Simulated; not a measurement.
# LiNb: one candidate of a structure search, part 2 of 3

The task: take a trial cell of LiNb to zero force and stress.

DFT PBE, scalar-relativistic, plane waves, PAW.

## 4. Another rough relaxation

The last step of the unfinished run is taken as the new start.

The input, input.yaml:

```yaml
crystal:
  lattice:
    - [3.8930169859, 0.0, 0.0]
    - [0.0, 3.8930169859, 0.0]
    - [0.0, 0.0, 30.30483496]
  atoms:
    - { symbol: Li, position: [0.0, 0.5, 0.371033804] }
    - { symbol: Li, position: [0.5, 1.0, 0.2229308232] }
    - { symbol: Nb, position: [1.0, 0.0, 0.2969823136] }
    - { symbol: Nb, position: [0.5, 0.5, 0.2969823136] }
  periodic: [true, true, false]
basis:
  ecutwfc: 420
kpoints:
  mp_grid: { grid: [4, 4, 1] }
hamiltonian:
  xc: pbe
scf:
  occupations: { method: gaussian, width: 0.1 }
  lower_state_search: "off"
output:
  forces: true
  stress: true
  eigenvalues: true
relax:
  adjacent_minimum: "off"
  f_tol: 0.04
  max_steps: 70
  cell: { stress_2d_tol: 0.16 }
```

Started as:

```
> dft run input.yaml --threads 1 --pin off --max-ram 2048MiB --backend cpu --events-out ev --progress --plain --runs-dir out
```

Log:

```text
Warning: crystal.periodic: the lattice vector that does not repeat stood 0.000° off the slab's normal, 30.305 Å along it as the deck builds it. The run solves the slab on a vector along the normal, 32.776 Å long, with every atom where it was (on the deck's vector they left 25.82 Å outside them, and the widest stretch free of ions among them is 2.24 Å). A fractional position that the run reports is one of the run's cell, which starts as this one, and not of the deck's: it goes into a deck with that cell's vectors. The slab on that cell runs as it stands in a deck that lists each atom with its symbol and moment, types crystal.periodic and leaves out crystal.checkpoint, crystal.saddle_side, crystal.structure_sha256, crystal.space_group, crystal.setting, crystal.reduce_to_primitive, crystal.supercell, crystal.defects and each atom's wyckoff. Where those keys changed the vectors of the plane, lay the indices of each lattice_plane and lattice_line anew on these rows. Along the normal they count this vector already. An outside_sphere can name other atoms there (type this run's as sites). In the order of the run's atom list the slab is: crystal.lattice: [[3.8930169859, 0.0, 0.0], [0.0, 3.8930169859, 0.0], [0.0, 0.0, 32.7764727804561]]; position: [0.0, 0.49999999999999994, 0.34305455227341025]; position: [0.49999999999999994, 0.9999999999999999, 0.2061198546233237]; position: [0.9999999999999999, 0.0, 0.27458720344836696]; position: [0.49999999999999994, 0.49999999999999994, 0.27458720344836696];
Warning: RAYON_NUM_THREADS=1 ignored (pool sized by the plan → 1); use --threads N
crystal.periodic: the lattice vector that does not repeat stood 0.000° off the slab's normal, 30.305 Å along it as the deck builds it. The run solves the slab on a vector along the normal, 32.776 Å long, with every atom where it was (on the deck's vector they left 25.82 Å outside them, and the widest stretch free of ions among them is 2.24 Å). A fractional position that the run reports is one of the run's cell, which starts as this one, and not of the deck's: it goes into a deck with that cell's vectors. The slab on that cell runs as it stands in a deck that lists each atom with its symbol and moment, types crystal.periodic and leaves out crystal.checkpoint, crystal.saddle_side, crystal.structure_sha256, crystal.space_group, crystal.setting, crystal.reduce_to_primitive, crystal.supercell, crystal.defects and each atom's wyckoff. Where those keys changed the vectors of the plane, lay the indices of each lattice_plane and lattice_line anew on these rows. Along the normal they count this vector already. An outside_sphere can name other atoms there (type this run's as sites). In the order of the run's atom list the slab is: crystal.lattice: [[3.8930169859, 0.0, 0.0], [0.0, 3.8930169859, 0.0], [0.0, 0.0, 32.7764727804561]]; position: [0.0, 0.49999999999999994, 0.34305455227341025]; position: [0.49999999999999994, 0.9999999999999999, 0.2061198546233237]; position: [0.9999999999999999, 0.0, 0.27458720344836696]; position: [0.49999999999999994, 0.49999999999999994, 0.27458720344836696];
Engine: dft, aarch64-unknown-linux-gnu
Pseudopotentials: kind: paw
Pseudopotential: Li, paw, valence charge 3, recommended cutoff 420 eV (normal), Li.paw
Pseudopotential: Nb, paw, valence charge 13, recommended cutoff 420 eV (normal), Nb.paw
Functional definition: PBE
  parameter kappa = 0.804
  parameter beta = 0.06672455060314922
  exchange = pbe_x(kappa = kappa, mu = beta*pi^2/3)
  correlation = pbe_c(beta = beta)
Crystal: 4 atoms, lattice volume = 496.746 Å³
Basis set: ecut = 420 eV, 9821 PW (Γ), exchange–correlation on 54×54×450 points (8 copies of the dense FFT grid, shifted against one another)
Bands: 20, of which v1, the nominal top of the filled ones, is band 16 counted from 1 (15 counted from 0)
Symmetry: 16 space group operations
Space group: P4/nmm (ITA 129), of the structure as read, at distance tolerance 7.9e-5 Å
k-points: 6 of 16
Non-local potential: Li, projectors of the file, l = 0: 3, l = 1: 2, l = 2: 1
Non-local potential: Nb, projectors of the file, l = 0: 3, l = 1: 2, l = 2: 2, l = 3: 1
PAW form: soft (Blöchl's): semilocal exchange-correlation on the pseudo side does not see the compensation charge
PAW one-centre angular grid: Li, 110 points (default); XC on 64 Gauss nodes
PAW one-centre angular grid: Nb, 590 points (default); XC on 64 Gauss nodes
Initial density: superposition of atomic densities (neutral atoms: chi_scale 0, normalization atom), corrected by the library's trained network
Initial wavefunctions: pseudopotential atomic-orbital guess
Functional: x = pbe(κ = 0.804, μ = 0.2195149727645171), c = pbe(β = 0.06672455060314922)
SCF iter   1: F=—  HF=-9510.283664 eV  |F-HF|=—  |Δ(HF+E_count)|=         —  Δρ=2.72e-3  dr2=8.35e-2  ethr=1.77e-3  ⟨swp⟩=10.0  Hψ=836  notcnv=0
preconditioner: auto → LDOS  [metal: Δε(μ)=0.084 eV  Ē_g=2.408 eV  σ=0.100 eV  W_gap=0.42  n_scr=46 (ndim 8)  ℏωp=5.8 eV  f_vac=0.757  D(μ)=5.68/eV (n_scr^D=14)  β→1.0]
SCF iter   2: F=—  HF=-9510.275793 eV  |F-HF|=—  |Δ(HF+E_count)|=   7.87e-3  Δρ=1.62e-3  dr2=1.29e-2  ethr=2.61e-4  ⟨swp⟩=3.3  Hψ=311  notcnv=0
SCF iter   3: F=—  HF=-9510.273245 eV  |F-HF|=—  |Δ(HF+E_count)|=   2.55e-3  Δρ=2.40e-4  dr2=3.98e-4  ethr=4.04e-5  ⟨swp⟩=3.7  Hψ=277  notcnv=0
SCF iter   4: F=—  HF=-9510.273421 eV  |F-HF|=—  |Δ(HF+E_count)|=   1.76e-4  Δρ=4.97e-5  dr2=3.78e-5  ethr=1.25e-6  ⟨swp⟩=3.7  Hψ=251  notcnv=0
SCF iter   5: F=—  HF=-9510.273329 eV  |F-HF|=—  |Δ(HF+E_count)|=   9.16e-5  Δρ=8.93e-6  dr2=5.47e-7  ethr=1.18e-7  ⟨swp⟩=2.8  Hψ=184  notcnv=0
iter 6 did not close the SCF: its close was put off until two iterations running show no level that it waits for move by more than its bar (scf_convergence_deferred on its scf_iter line)
SCF iter   6: F=-9510.273330 eV  HF=-9510.273330 eV  |F-HF|=4.08e-8  |Δ(HF+E_count)|=   9.31e-7  Δρ=1.66e-6  dr2=1.73e-8  ethr=3.13e-10  ⟨swp⟩=13.7  Hψ=806  notcnv=0
iter 7 did not close the SCF: its close was put off until two iterations running show no level that it waits for move by more than its bar (scf_convergence_deferred on its scf_iter line)
SCF iter   7: F=-9510.273330 eV  HF=-9510.273330 eV  |F-HF|=1.00e-10  |Δ(HF+E_count)|=   4.42e-8  Δρ=5.69e-7  dr2=3.82e-9  ethr=5.41e-11  ⟨swp⟩=2.3  Hψ=436  notcnv=0
SCF iter   8: F=-9510.273330 eV  HF=-9510.273330 eV  |F-HF|=2.18e-9  |Δ(HF+E_count)|=  3.78e-10  Δρ=1.63e-7  dr2=1.66e-10  ethr=1.20e-11  ⟨swp⟩=2.8  Hψ=421  notcnv=0
SCF 1 converged in 8 iterations: F = -9510.273330 eV  dr2 = 1.66e-10
relax step   1: F+E_penalty+E_count = -9510.27333030 eV  Δ(F+E_penalty+E_count) = +0.000e0 eV  max|allowed force component| = 2.192e-1 eV/Å  Δτ_max = 0.0000 Å  P = -5.891 N/m  Ω = 496.746 Å³  fix = [c, alpha, beta]  reactions: c +0.000 N/m  (8 SCF iters, dr2 threshold 1.00e-7 eV, accepted)
Crystal: 4 atoms, lattice volume = 450.467 Å³
Basis set: ecut = 420 eV, 8821 PW (Γ), exchange–correlation on 54×54×450 points (8 copies of the dense FFT grid, shifted against one another)
Initial density: handed on by an earlier stage of this run
Initial wavefunctions: those handed on with the density
iter 1 solved again at ethr=4.46e-4 eV; its pass at ethr=3.10e-3 eV (dr2=1.43e-1 eV) is discarded
SCF iter   1: F=—  HF=-9510.657445 eV  |F-HF|=—  |Δ(HF+E_count)|=         —  Δρ=2.34e-3  dr2=1.45e-1  ethr=4.46e-4  ⟨swp⟩=2.0  Hψ=905  notcnv=0
preconditioner: auto → LDOS  [insulator: Δε(μ)=0.280 eV  Ē_g=2.761 eV  σ=0.100 eV  W_gap=0.56  n_scr=38 (ndim 8)  ℏωp=6.1 eV  f_vac=0.734  D(μ)=5.36/eV (n_scr^D=14)  ε∞_Penn≈5.8  β→1.0]
SCF iter   2: F=—  HF=-9510.639899 eV  |F-HF|=—  |Δ(HF+E_count)|=   1.75e-2  Δρ=8.57e-4  dr2=3.70e-3  ethr=4.46e-4  ⟨swp⟩=2.8  Hψ=176  notcnv=0
SCF iter   3: F=—  HF=-9510.641660 eV  |F-HF|=—  |Δ(HF+E_count)|=   1.76e-3  Δρ=2.37e-4  dr2=4.08e-4  ethr=1.16e-5  ⟨swp⟩=3.0  Hψ=241  notcnv=0
SCF iter   4: F=—  HF=-9510.641661 eV  |F-HF|=—  |Δ(HF+E_count)|=   1.42e-6  Δρ=8.78e-5  dr2=3.31e-5  ethr=1.27e-6  ⟨swp⟩=3.3  Hψ=242  notcnv=0
SCF iter   5: F=—  HF=-9510.641556 eV  |F-HF|=—  |Δ(HF+E_count)|=   1.05e-4  Δρ=1.53e-5  dr2=7.50e-7  ethr=1.03e-7  ⟨swp⟩=3.3  Hψ=255  notcnv=0
iter 6 did not close the SCF: its close was put off until two iterations running show no level that it waits for move by more than its bar (scf_convergence_deferred on its scf_iter line)
SCF iter   6: F=-9510.641558 eV  HF=-9510.641558 eV  |F-HF|=1.69e-8  |Δ(HF+E_count)|=   1.47e-6  Δρ=2.83e-6  dr2=3.72e-8  ethr=1.25e-9  ⟨swp⟩=11.8  Hψ=716  notcnv=0
iter 7 did not close the SCF: its close was put off until two iterations running show no level that it waits for move by more than its bar (scf_convergence_deferred on its scf_iter line)
SCF iter   7: F=-9510.641558 eV  HF=-9510.641558 eV  |F-HF|=1.54e-9  |Δ(HF+E_count)|=   2.18e-8  Δρ=8.02e-7  dr2=4.83e-9  ethr=1.16e-10  ⟨swp⟩=2.2  Hψ=450  notcnv=0
SCF iter   8: F=-9510.641558 eV  HF=-9510.641558 eV  |F-HF|=1.26e-9  |Δ(HF+E_count)|=   2.69e-9  Δρ=1.51e-7  dr2=2.38e-10  ethr=1.51e-11  ⟨swp⟩=2.8  Hψ=445  notcnv=0
SCF 2 converged in 8 iterations: F = -9510.641558 eV  dr2 = 2.38e-10
relax step   2: F+E_penalty+E_count = -9510.64155787 eV  Δ(F+E_penalty+E_count) = -3.682e-1 eV  max|allowed force component| = 1.084e-1 eV/Å  Δτ_max = 0.1514 Å  P = -1.731 N/m  Ω = 450.467 Å³  energy of the carried Pulay correction = +6.110e-4 eV  fix = [c, alpha, beta]  reactions: c +0.000 N/m  (8 SCF iters, dr2 threshold 4.00e-7 eV, accepted)
Crystal: 4 atoms, lattice volume = 434.317 Å³
Basis set: ecut = 420 eV, 8445 PW (Γ), exchange–correlation on 54×54×450 points (8 copies of the dense FFT grid, shifted against one another)
iter 1 solved again at ethr=1.83e-4 eV; its pass at ethr=3.10e-3 eV (dr2=5.86e-2 eV) is discarded
SCF iter   1: F=—  HF=-9510.672278 eV  |F-HF|=—  |Δ(HF+E_count)|=         —  Δρ=1.19e-3  dr2=5.92e-2  ethr=1.83e-4  ⟨swp⟩=2.2  Hψ=846  notcnv=0
preconditioner: auto → LDOS  [insulator: Δε(μ)=0.142 eV  Ē_g=2.862 eV  σ=0.100 eV  W_gap=0.62  n_scr=30 (ndim 8)  ℏωp=6.2 eV  f_vac=0.747  D(μ)=3.41/eV (n_scr^D=12)  ε∞_Penn≈5.7  β→1.0]
SCF iter   2: F=—  HF=-9510.664145 eV  |F-HF|=—  |Δ(HF+E_count)|=   8.13e-3  Δρ=5.13e-4  dr2=6.27e-3  ethr=1.83e-4  ⟨swp⟩=2.0  Hψ=156  notcnv=0
SCF iter   3: F=—  HF=-9510.663715 eV  |F-HF|=—  |Δ(HF+E_count)|=   4.30e-4  Δρ=1.36e-4  dr2=7.26e-5  ethr=1.96e-5  ⟨swp⟩=2.5  Hψ=206  notcnv=0
SCF iter   4: F=—  HF=-9510.663649 eV  |F-HF|=—  |Δ(HF+E_count)|=   6.57e-5  Δρ=3.41e-5  dr2=3.88e-6  ethr=2.27e-7  ⟨swp⟩=2.7  Hψ=226  notcnv=0
iter 5 did not close the SCF: its close was put off until two iterations running show no level that it waits for move by more than its bar (scf_convergence_deferred on its scf_iter line)
SCF iter   5: F=-9510.663651 eV  HF=-9510.663651 eV  |F-HF|=6.43e-8  |Δ(HF+E_count)|=   1.76e-6  Δρ=9.70e-6  dr2=3.95e-7  ethr=1.25e-9  ⟨swp⟩=12.0  Hψ=732  notcnv=0
SCF iter   6: F=-9510.663651 eV  HF=-9510.663651 eV  |F-HF|=8.80e-8  |Δ(HF+E_count)|=   1.29e-7  Δρ=1.92e-6  dr2=9.20e-9  ethr=1.23e-9  ⟨swp⟩=3.8  Hψ=541  notcnv=0
SCF 3 converged in 6 iterations: F = -9510.663651 eV  dr2 = 9.20e-9
relax step   3: F+E_penalty+E_count = -9510.66365114 eV  Δ(F+E_penalty+E_count) = -2.209e-2 eV  max|allowed force component| = 3.293e-2 eV/Å  Δτ_max = 0.0339 Å  P = +0.585 N/m  Ω = 434.317 Å³  energy of the carried Pulay correction = +8.385e-4 eV  fix = [c, alpha, beta]  reactions: c +0.000 N/m  (6 SCF iters, dr2 threshold 4.00e-7 eV, accepted)
Crystal: 4 atoms, lattice volume = 438.334 Å³
Basis set: ecut = 420 eV, 8565 PW (Γ), exchange–correlation on 54×54×450 points (8 copies of the dense FFT grid, shifted against one another)
iter 1 solved again at ethr=1.44e-5 eV; its pass at ethr=3.10e-3 eV (dr2=4.61e-3 eV) is discarded
SCF iter   1: F=—  HF=-9510.666578 eV  |F-HF|=—  |Δ(HF+E_count)|=         —  Δρ=3.18e-4  dr2=4.66e-3  ethr=1.44e-5  ⟨swp⟩=2.8  Hψ=711  notcnv=0
preconditioner: auto → LDOS  [insulator: Δε(μ)=0.153 eV  Ē_g=2.764 eV  σ=0.100 eV  W_gap=0.65  n_scr=38 (ndim 8)  ℏωp=6.1 eV  f_vac=0.747  D(μ)=3.28/eV (n_scr^D=12)  ε∞_Penn≈5.9  β→1.0]
SCF iter   2: F=—  HF=-9510.665933 eV  |F-HF|=—  |Δ(HF+E_count)|=   6.45e-4  Δρ=1.23e-4  dr2=2.14e-4  ethr=1.44e-5  ⟨swp⟩=1.8  Hψ=145  notcnv=0
SCF iter   3: F=—  HF=-9510.665845 eV  |F-HF|=—  |Δ(HF+E_count)|=   8.81e-5  Δρ=3.33e-5  dr2=3.33e-6  ethr=6.70e-7  ⟨swp⟩=2.8  Hψ=198  notcnv=0
SCF iter   4: F=-9510.665848 eV  HF=-9510.665847 eV  |F-HF|=2.16e-7  |Δ(HF+E_count)|=   2.45e-6  Δρ=8.35e-6  dr2=2.62e-7  ethr=1.25e-9  ⟨swp⟩=11.5  Hψ=744  notcnv=0
SCF 4 converged in 4 iterations: F = -9510.665848 eV  dr2 = 2.62e-7
relax step   4: F+E_penalty+E_count = -9510.66584753 eV  Δ(F+E_penalty+E_count) = -2.196e-3 eV  max|allowed force component| = 1.432e-3 eV/Å  Δτ_max = 0.0076 Å  P = -0.050 N/m  Ω = 438.334 Å³  energy of the carried Pulay correction = +7.812e-4 eV  fix = [c, alpha, beta]  reactions: c +0.000 N/m  (4 SCF iters, dr2 threshold 4.00e-7 eV, accepted)
Basis set: ecut = 420 eV, 8565 PW (Γ), exchange–correlation on 50×50×450 points (8 copies of the dense FFT grid, shifted against one another)
Initial wavefunctions: pseudopotential atomic-orbital guess (no wavefunctions were taken with the density)
iter 1 solved again at ethr=5.15e-6 eV; its pass at ethr=3.10e-3 eV (dr2=1.65e-3 eV) is discarded
SCF iter   1: F=—  HF=-9510.665371 eV  |F-HF|=—  |Δ(HF+E_count)|=         —  Δρ=6.09e-5  dr2=2.44e-6  ethr=5.15e-6  ⟨swp⟩=4.5  Hψ=1269  notcnv=0
eigensolver tolerance schedule: the retry pair's looser diagonalisation over-reported the residual by 674.96 of it (diagonalisation noise at an unbounded share of the residual, at the tolerance the schedule requests for it); recorded, not acted on — ethr = c·dr2/N_el stays at c = 1.0e-1
preconditioner: auto → LDOS  [insulator: Δε(μ)=0.144 eV  Ē_g=2.778 eV  σ=0.100 eV  W_gap=0.63  n_scr=38 (ndim 8)  ℏωp=6.1 eV  f_vac=0.747  D(μ)=3.39/eV (n_scr^D=12)  ε∞_Penn≈5.9  β→1.0]
SCF iter   2: F=—  HF=-9510.665105 eV  |F-HF|=—  |Δ(HF+E_count)|=   2.67e-4  Δρ=1.17e-5  dr2=3.89e-7  ethr=7.62e-9  ⟨swp⟩=4.3  Hψ=334  notcnv=0
SCF iter   3: F=—  HF=-9510.665105 eV  |F-HF|=—  |Δ(HF+E_count)|=   1.05e-7  Δρ=2.58e-6  dr2=2.27e-8  ethr=1.22e-9  ⟨swp⟩=3.0  Hψ=248  notcnv=0
SCF iter   4: F=—  HF=-9510.665105 eV  |F-HF|=—  |Δ(HF+E_count)|=   1.82e-8  Δρ=3.75e-7  dr2=1.01e-9  ethr=7.10e-11  ⟨swp⟩=4.0  Hψ=271  notcnv=0
SCF iter   5: F=-9510.665105 eV  HF=-9510.665105 eV  |F-HF|=6.75e-10  |Δ(HF+E_count)|=   3.12e-9  Δρ=1.09e-7  dr2=4.75e-11  ethr=1.00e-12  ⟨swp⟩=11.2  Hψ=708  notcnv=0
SCF 5 converged in 5 iterations: F = -9510.665105 eV  dr2 = 4.75e-11
relax step   5: F+E_penalty+E_count = -9510.66510454 eV  Δ(F+E_penalty+E_count) = +7.430e-4 eV  max|allowed force component| = 1.380e-3 eV/Å  Δτ_max = 0.0000 Å  P = -0.051 N/m  Ω = 438.334 Å³  fix = [c, alpha, beta]  reactions: c +0.000 N/m  stress off target by 5.09e-2 N/m on what of the cell is left free  SCF on the basis re-selected at this cell (its energy is not comparable with the rows above)  (5 SCF iters)
basis re-selected at this cell: Δ(F+E_penalty+E_count) = +7.430e-4 eV, ΔP = -0.001 N/m vs the last step (what re-selecting the basis moved, of the pressure what is left beyond the Pulay correction that the steps carried, after the strain that the cell walked since its last selection, with what the two solves' SCF thresholds leave and, on support functions, any second-order correction that the steps lacked; it is no measure of the basis error at this ecutwfc). The dense FFT grid was sized anew with the basis: this SCF ran on 25×25×225 points, the steps before it on 27×27×225, so part of this shift can come from that change (see relax.cell in the input reference). This SCF's stress stands 5.09e-2 N/m from its target on what of the cell is left free (relax.cell.stress_2d_tol is 1.60e-1 N/m) and its largest allowed force component is 1.38e-3 eV/Å (relax.f_tol is 4.00e-2 eV/Å): within both
SCF converged after 5 iterations
Free energy (F): -9510.665105 eV
Harris-Foulkes:  -9510.665105 eV  (|F-HF|=6.75e-10)
Internal energy: -9510.648135 eV  (E = F + TS)
E sigma→0 (E₀):  -9510.656620 eV
Entropy (-TS):   -0.016970 eV (-4.242 meV/atom)
Fermi energy:    -1.999215 eV
--- Per-component energies (eV) ---
  E_band       = -855.802721
  E_kinetic    = 832.587979
  E_local      = -50309.884253  (includes V_loc(G=0)·N_el)
  E_nonlocal   = 178.468989
  E_hartree    = 24567.331153
  E_xc         = -369.103779
  E_vxc        = -449.067907  (∫ρ·V_xc dr)
  E_paw        = -6190.389531  (= ΣΔE_a)
  E_vpaw       = -242.569541  (= ΣTr[D̂ρ^β])
  E_aug_tail   = 0.000038  (compensation charges beyond the density's cutoff)
  E_ewald      = 21780.341270
  E_smearing   = -0.016970  (= −TS)
  E_closure    = -0.000000  (closes the sum)
  Σ components = -9510.665105   (vs F -9510.665105, Δ=0.00e0)
--- Forces (eV/Å), atoms counted from 1 ---
  atom   1  Li     0.00000000     0.00000000    -0.00138035
  atom   2  Li     0.00000000     0.00000000     0.00138035
  atom   3  Nb     0.00000000     0.00000000     0.00000000
  atom   4  Nb     0.00000000     0.00000000     0.00000000
  max |Σ_I F_I| component: 2.17e-19 eV/Å
--- 2D stress c σ (N/m, compression-positive) ---
       -0.050862       0.000000       0.000000
        0.000000      -0.050862       0.000000
        0.000000       0.000000       0.000000
  P = ½ c Tr σ = -0.0509 N/m
--- Band table (eV; the first three rows and the last of 6) ---
  k-point 0: bands = ["-56.6934", "-56.0782", "-48.8489", "-48.8487", "-33.4485", "-33.4485", "-32.6804", "-32.1508", "-31.6672", "-31.6672", "-6.5290", "-6.3159", "-5.0034", "-4.1358", "-3.5975", "-2.7348", "-2.7348", "-1.7699", "-1.1714", "0.0925"]
  k-point 1: bands = ["-56.6045", "-56.1694", "-48.8486", "-48.8484", "-33.2402", "-33.2137", "-32.6014", "-32.2268", "-31.9888", "-31.9582", "-5.4950", "-5.3243", "-3.9723", "-3.4955", "-3.3607", "-2.9852", "-2.2372", "-1.1158 (-1.1158°)", "-1.0777", "-0.4044"]
  k-point 2: bands = ["-56.3881", "-56.3881", "-48.8482", "-48.8482", "-32.6701", "-32.6701", "-32.6137", "-32.6137", "-32.4126", "-32.4126", "-3.8095", "-3.8095", "-3.2146", "-3.2146", "-2.1085", "-2.1085", "-1.1775", "-1.1775", "-0.8470", "-0.8470"]
  k-point 5: bands = ["-56.3798", "-56.3798", "-48.8476", "-48.8476", "-33.7709", "-33.7709", "-32.4023", "-32.4023", "-31.4642", "-31.4642", "-4.5466", "-4.5466", "-3.9046", "-3.9046", "-1.8040", "-1.8040", "0.0213", "0.0213", "0.2204", "0.2204"]
  ° read free of the cell's end (the report's vacuum.weakly_bound_levels)
--- Relaxed structure (4 steps of the walk, 4 accepted, 1 SCFs on fresh bases) ---
  F+E_penalty+E_count = -9510.66510454 eV   max|allowed force component| = 1.380e-3 eV/Å   (the final SCF, on the basis selected at the relaxed cell)
  cell:  # Å, volume = 438.3337 Å³
    - [3.6569692209601103, 2.8401183299401912e-33, 0.0]
    - [2.8401183299401912e-33, 3.6569692209601103, 0.0]
    - [0.0, 0.0, 32.7764727804561]
  atoms:
    - { symbol: Li, position: [3.0299419847083925e-34, 0.49999999999999994, 0.34687095384263633] }
    - { symbol: Li, position: [0.49999999999999994, 0.9999999999999999, 0.20230345305409764] }
    - { symbol: Nb, position: [0.9999999999999999, -6.171846826723204e-36, 0.27458720344836696] }
    - { symbol: Nb, position: [0.49999999999999994, 0.49999999999999994, 0.27458720344836696] }
```

It took 30 s on 1 thread of Arm Neoverse V1, shared host; peak memory 0.54 GiB.

Step by step:

```tsv
step	energy from step 1 (eV/cell)	largest force component (eV/Å)	area (Å²)
1	0.0000	0.2192	15.156
2	-0.3682	0.1084	13.744
3	-0.3903	0.0329	13.251
4	-0.3925	0.0014	13.373
5	-0.3918	0.0014	13.373
```

Step 1 is the start. The plane-wave basis is chosen anew at step 5, where the geometry repeats and the energy can jump. The program itself set the box along c to 32.8 Å, to cut off the images.

```tsv
	before	after
a (Å)	3.893	3.657
b (Å)	3.893	3.657
γ (°)	90.0	90.0
area (Å²/atom)	3.79	3.34
thickness between outermost nuclei (Å)	4.49	4.74
shortest distance (Å)	2.753	2.586
layer group	p4/nmm (No. 64)	p4/nmm (No. 64)
```

## 5. Coarse relaxation, continued

The end of the coarse run is the new start.

The input, input.yaml:

```yaml
crystal:
  lattice:
    - [3.656969221, 0.0, 0.0]
    - [0.0, 3.656969221, 0.0]
    - [0.0, 0.0, 32.7764727805]
  atoms:
    - { symbol: Li, position: [0.0, 0.5, 0.3468709538] }
    - { symbol: Li, position: [0.5, 1.0, 0.2023034531] }
    - { symbol: Nb, position: [1.0, 0.0, 0.2745872034] }
    - { symbol: Nb, position: [0.5, 0.5, 0.2745872034] }
  periodic: [true, true, false]
basis:
  ecutwfc: 420
kpoints:
  mp_grid: { grid: [6, 6, 1] }
hamiltonian:
  xc: pbe
scf:
  occupations: { method: gaussian, width: 0.1 }
  lower_state_search: "off"
output:
  forces: true
  stress: true
  eigenvalues: true
relax:
  adjacent_minimum: "off"
  f_tol: 0.04
  max_steps: 70
  cell: { stress_2d_tol: 0.16 }
```

Started as:

```
> dft run input.yaml --threads 1 --pin off --max-ram 2048MiB --backend cpu --events-out ev --progress --plain --runs-dir out
```

Log, cut to the lines that bear on the results:

```text
[...]
relax step   3: F+E_penalty+E_count = -9510.63804376 eV  Δ(F+E_penalty+E_count) = -6.982e-5 eV  max|allowed force component| = 8.740e-4 eV/Å  Δτ_max = 0.0000 Å  P = +0.026 N/m  Ω = 442.465 Å³  fix = [c, alpha, beta]  reactions: c +0.000 N/m  stress off target by 2.59e-2 N/m on what of the [...]
SCF converged after 5 iterations
Free energy (F): -9510.638044 eV
[...]
E sigma→0 (E₀):  -9510.626951 eV
[...]
  cell:  # Å, volume = 442.4652 Å³
    - [3.6741632645192164, 0.0, 0.0]
    - [0.0, 3.6741632645192164, 0.0]
    - [0.0, 0.0, 32.7764727805]
  atoms:
    - { symbol: Li, position: [-4.114425575179124e-37, 0.49999999999999994, 0.3468745316157923] }
    - { symbol: Li, position: [0.49999999999999994, 0.9999999999999999, 0.20229987523420762] }
    - { symbol: Nb, position: [0.9999999999999999, 1.028606393794781e-37, 0.274587203425] }
    - { symbol: Nb, position: [0.49999999999999994, 0.49999999999999994, 0.274587203425] }
```

Wall time 22 s (1 thread of Arm Neoverse V1, shared host); peak memory 0.54 GiB.

[end of part 2 of 3]
